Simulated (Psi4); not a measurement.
# BLYP/6-311+G(d,p) run of CH2AlNS (AlH2(NCS))

Aim: the vertical electron affinity of CH2AlNS (AlH2(NCS)) at BLYP/6-311+G**, from 2 runs. 

Program for the calculation: Psi4 1.11.

## (1) The molecule

The species is CH2AlNS (6 atoms), meant as a singlet with charge 0. SMILES: `[H][Al]([H])[N]=C=S`. The shape comes from GFN2-xTB, which is rough for such elements, and wasn't checked as a minimum.

Bond lengths: Al1–N4 1.790 Å, N4–C5 1.205 Å, C5–S6 1.548 Å, Al1–H2 1.535 Å, Al1–H3 1.534 Å. Angles: Al1–N4–C5 178.6°, N4–C5–S6 180.0°, H2–Al1–N4 119.5°, H3–Al1–N4 119.6°, H2–Al1–H3 120.9°.

## (2) The energy at BLYP/6-311+G(d,p)

The input, input.json:

```json
{
 "schema_name": "qcschema_input",
 "schema_version": 1,
 "molecule": {
  "schema_name": "qcschema_molecule",
  "schema_version": 2,
  "symbols": ["Al", "H", "H", "N", "C", "S"],
  "geometry": [1.23053296, 2.13153548, -0.00842818, 4.12850356, 2.09430787, 0.09138716, -0.22765531, 4.63729342, -0.06154838, -0.47108983, -0.79168186, -0.04057242, -1.60328144, -2.7662189, -0.01011003, -3.05699105, -5.30523602, 0.02927186],
  "molecular_charge": 0,
  "molecular_multiplicity": 1,
  "fix_symmetry": "c1"
 },
 "driver": "energy",
 "model": {
  "method": "blyp",
  "basis": "6-311+G**"
 },
 "keywords": {
  "puream": true,
  "e_convergence": 1e-09,
  "d_convergence": 1e-08,
  "scf_type": "pk",
  "dft_radial_points": 99,
  "dft_spherical_points": 590
 }
}
```

Command:

```console
$ psi4 --qcschema input.json -n 1 --memory 1600MB
```

stdout:

```text
Psi4 1.11 release

   => Loading Basis Set <=

    Name: 6-311+G**
    Role: ORBITAL
    Keyword: BASIS

         ---------------------------------------------------------
                                   SCF
                              RKS Reference
                        1 Threads,   1525 MiB Core
         ---------------------------------------------------------

  ==> Geometry <==

    Molecular point group: c1
    Full point group: C1

    Geometry (in Bohr), charge = 0, multiplicity = 1:

       Center              X                  Y                   Z               Mass
    ------------   -----------------  -----------------  -----------------  -----------------
         AL           2.224428026697     3.851664176595    -0.008992612796    26.981538530000
         H            5.122398626697     3.814436566595     0.090822727204     1.007825032230
         H            0.766239756697     6.357422116595    -0.062112812796     1.007825032230
         N            0.522805236697     0.928446836595    -0.041136852796    14.003074004430
         C           -0.609386373303    -1.046090203405    -0.010674462796    12.000000000000
         S           -2.063095983303    -3.585107323405     0.028707427204    31.972071174400

  Running in c1 symmetry.

  Rotational constants: A =      4.67871  B =      0.05085  C =      0.05030 [cm^-1]
  Rotational constants: A = 140264.23593  B =   1524.32993  C =   1508.02008 [MHz]
  Nuclear repulsion =  154.142021525258457

  Charge       = 0
  Multiplicity = 1
  Electrons    = 44
  Nalpha       = 22
  Nbeta        = 22

  ==> Algorithm <==

  SCF Algorithm Type is PK.
  DIIS enabled.
  MOM disabled.
  Fractional occupation disabled.
  Guess Type is SAD.
  Energy threshold   = 1.00e-09
  Density threshold  = 1.00e-08
  Integral threshold = 1.00e-12

  ==> Primary Basis <==

  Basis Set: 6-311+G**
    Blend: 6-311+G**
    Number of shells: 56
    Number of basis functions: 116
    Number of Cartesian functions: 120
    Spherical Harmonics?: true
    Max angular momentum: 2

  ==> DFT Potential <==

   => LibXC <=

    Version 7.1.2

   => Composite Functional: BLYP <=

    BLYP GGA Exchange-Correlation Functional

    Deriv               =              1
    GGA                 =           TRUE
    Meta                =          FALSE

    Exchange Hybrid     =          FALSE
    MP2 Hybrid          =          FALSE

   => Exchange Functionals <=

    1.0000     XC_GGA_X_B88

   => Correlation Functionals <=

    1.0000     XC_GGA_C_LYP

   => LibXC Density Thresholds  <==

    XC_GGA_C_LYP:  1.00E-14
    XC_GGA_X_B88:  1.00E-15

   => Molecular Quadrature <=

    Radial Scheme          =       TREUTLER
    Pruning Scheme         =           NONE
    Nuclear Scheme         =       TREUTLER

    Blocking Scheme        =         OCTREE
    BS radius alpha        =              1
    Pruning alpha          =              1
    Radial Points          =             99
    Spherical Points       =            590
    Total Points           =         337643
    Total Blocks           =           2512
    Max Points             =            256
    Max Functions          =            105
    Weights Tolerance      =       1.00E-15

  ==> Integral Setup <==

  Using in-core PK algorithm.
   Calculation information:
      Number of atoms:                   6
      Number of AO shells:              56
      Number of primitives:            100
      Number of atomic orbitals:       120
      Number of basis functions:       116

      Integral cutoff                 1.00e-12
      Number of threads:                 1

  Performing in-core PK
  Using 46056582 doubles for integral storage.
  We computed 1021970 shell quartets total.
  Whereas there are 1274406 unique shell quartets.

  ==> DiskJK: Disk-Based J/K Matrices <==

    J tasked:                  Yes
    K tasked:                   No
    wK tasked:                  No
    Memory [MiB]:             1029
    Schwarz Cutoff:          1E-12

  Cached 12.5% of DFT collocation blocks in 0.100 [GiB].

  Minimum eigenvalue in the overlap matrix is 5.5361701519E-05.
  Reciprocal condition number of the overlap matrix is 7.4089344628E-06.
    Using symmetric orthogonalization.

  ==> Pre-Iterations <==

  SCF Guess: Superposition of Atomic Densities via on-the-fly atomic UHF (no occupation information).

   -------------------------
    Irrep   Nso     Nmo
   -------------------------
     A        116     116
   -------------------------
    Total     116     116
   -------------------------

  ==> Iterations <==

                        Total Energy        Delta E     RMS |[F,P]|

   @RKS iter SAD:  -734.21608260036805   -7.34216e+02   0.00000e+00
   @RKS iter   1:  -733.87405562720005    3.42027e-01   1.18493e-02 DIIS/ADIIS
   @RKS iter   2:  -725.89692119122140    7.97713e+00   2.47301e-02 DIIS/ADIIS
   @RKS iter   3:  -734.67404503816874   -8.77712e+00   2.90673e-03 DIIS/ADIIS
   @RKS iter   4:  -734.63191693014005    4.21281e-02   3.91711e-03 DIIS/ADIIS
   @RKS iter   5:  -734.72647072298025   -9.45538e-02   9.75473e-04 DIIS/ADIIS
   @RKS iter   6:  -734.73294809559775   -6.47737e-03   1.11407e-04 DIIS/ADIIS
   @RKS iter   7:  -734.73301534384859   -6.72483e-05   6.19550e-05 DIIS
   @RKS iter   8:  -734.73304406190448   -2.87181e-05   2.08568e-05 DIIS
   @RKS iter   9:  -734.73304790180737   -3.83990e-06   1.86080e-06 DIIS
   @RKS iter  10:  -734.73304791898045   -1.71731e-08   4.15781e-07 DIIS
   @RKS iter  11:  -734.73304792028046   -1.30001e-09   7.00202e-08 DIIS
   @RKS iter  12:  -734.73304792033446   -5.40012e-11   1.47637e-08 DIIS
   @RKS iter  13:  -734.73304792033684   -2.38742e-12   1.97361e-09 DIIS
  Energy and wave function converged.

  ==> Post-Iterations <==

   Electrons on quadrature grid:
      Ntotal   =   44.0000003657 ; deviation = 3.657e-07

    Orbital Energies [Eh]
    ---------------------

    Doubly Occupied:

       1A    -88.095042     2A    -55.433948     3A    -14.016477
       4A    -10.002101     5A     -7.674327     6A     -5.703558
       7A     -5.697103     8A     -5.696301     9A     -3.946936
      10A     -2.561841    11A     -2.554213    12A     -2.551707
      13A     -0.847964    14A     -0.715249    15A     -0.496135
      16A     -0.398869    17A     -0.361075    18A     -0.359982
      19A     -0.345988    20A     -0.282845    21A     -0.235564
      22A     -0.227495

    Virtual:

      23A     -0.097158    24A     -0.040483    25A     -0.024260
      26A     -0.020297    27A      0.002783    28A      0.014746
      29A      0.020260    30A      0.021147    31A      0.035823
      32A      0.039919    33A      0.058815    34A      0.064174
      35A      0.080776    36A      0.083274    37A      0.091006
      38A      0.101140    39A      0.130578    40A      0.153463
      41A      0.171398    42A      0.173335    43A      0.194230
      44A      0.204685    45A      0.210288    46A      0.247601
      47A      0.274942    48A      0.282277    49A      0.309615
      50A      0.318719    51A      0.320239    52A      0.355431
      53A      0.392918    54A      0.400641    55A      0.412946
      56A      0.499678    57A      0.515771    58A      0.534880
      59A      0.550660    60A      0.616736    61A      0.679315
      62A      0.685141    63A      0.707527    64A      0.707544
      65A      0.707676    66A      0.723354    67A      0.735596
      68A      0.750187    69A      0.790698    70A      0.792230
      71A      0.877588    72A      0.899043    73A      0.917157
      74A      0.951900    75A      1.143090    76A      1.205788
      77A      1.206232    78A      1.232682    79A      1.355445
      80A      1.377303    81A      1.422227    82A      1.473552
      83A      1.496461    84A      1.516579    85A      1.554190
      86A      1.625806    87A      1.629517    88A      1.827991
      89A      1.924741    90A      1.954572    91A      1.968766
      92A      2.021204    93A      2.433957    94A      2.451421
      95A      2.468234    96A      2.541171    97A      2.565385
      98A      2.760317    99A      2.807487   100A      3.064976
     101A      3.293588   102A      3.829987   103A      3.845784
     104A      4.339732   105A      4.466025   106A      7.773407
     107A      7.828706   108A      8.049165   109A      8.196201
     110A     17.032125   111A     17.034648   112A     17.366131
     113A     23.651199   114A     35.333461   115A    119.724796
     116A    188.281868

    Final Occupation by Irrep:
              A
    DOCC [    22 ]
    NA   [    22 ]
    NB   [    22 ]

  @RKS Final Energy:  -734.73304792033684

   => Energetics <=

    Nuclear Repulsion Energy =            154.1420215252584569
    One-Electron Energy =               -1320.2929726993929762
    Two-Electron Energy =                 488.8686538927659058
    DFT Exchange-Correlation Energy =     -57.4507506389682732
    Empirical Dispersion Energy =           0.0000000000000000
    VV10 Nonlocal Energy =                  0.0000000000000000
    Total Energy =                       -734.7330479203368441

Computation Completed

Properties will be evaluated at   0.000000,   0.000000,   0.000000 [a0]

Properties computed using the SCF density matrix

 Multipole Moments:

 ------------------------------------------------------------------------------------
     Multipole            Electronic (a.u.)      Nuclear  (a.u.)        Total (a.u.)
 ------------------------------------------------------------------------------------

 L = 1.  Multiply by 2.5417464519 to convert [e a0] to [Debye]
 Dipole X            :         -1.4731015            1.7999854            0.3268839
 Dipole Y            :         -2.5386613            3.1043624            0.5657012
 Dipole Z            :         -0.0234521            0.0191200           -0.0043320
 Magnitude           :                                                    0.6533679

 ------------------------------------------------------------------------------------

	total time  =         21 seconds =       0.35 minutes

    Psi4 run time: 0:00:21.66
```

The result, in JSON:

```text
{
 "driver": "energy",
 "model": {
  "method": "blyp",
  "basis": "6-311+G**"
 },
 "success": true,
 "return_result": -734.7330479203368,
 "properties": {
  "calcinfo_nbasis": 116,
  "calcinfo_nmo": 116,
  "calcinfo_nalpha": 22,
  "calcinfo_nbeta": 22,
  "calcinfo_natom": 6,
  "nuclear_repulsion_energy": 154.14202152525846,
  "return_energy": -734.7330479203368,
  "scf_one_electron_energy": -1320.292972699393,
  "scf_two_electron_energy": 488.8686538927659,
  "scf_xc_energy": -57.45075063896827,
  "scf_dipole_moment": [0.32688389523463623, 0.5657011683483173, -0.004332017831743064],
  "scf_total_energy": -734.7330479203368,
  "scf_iterations": 13
 }
}
```

It took 23 s on 1 thread of Intel Xeon Platinum 8488C (Sapphire Rapids), shared host; peak memory 0.68 GiB.

[end of part 1 of 2]
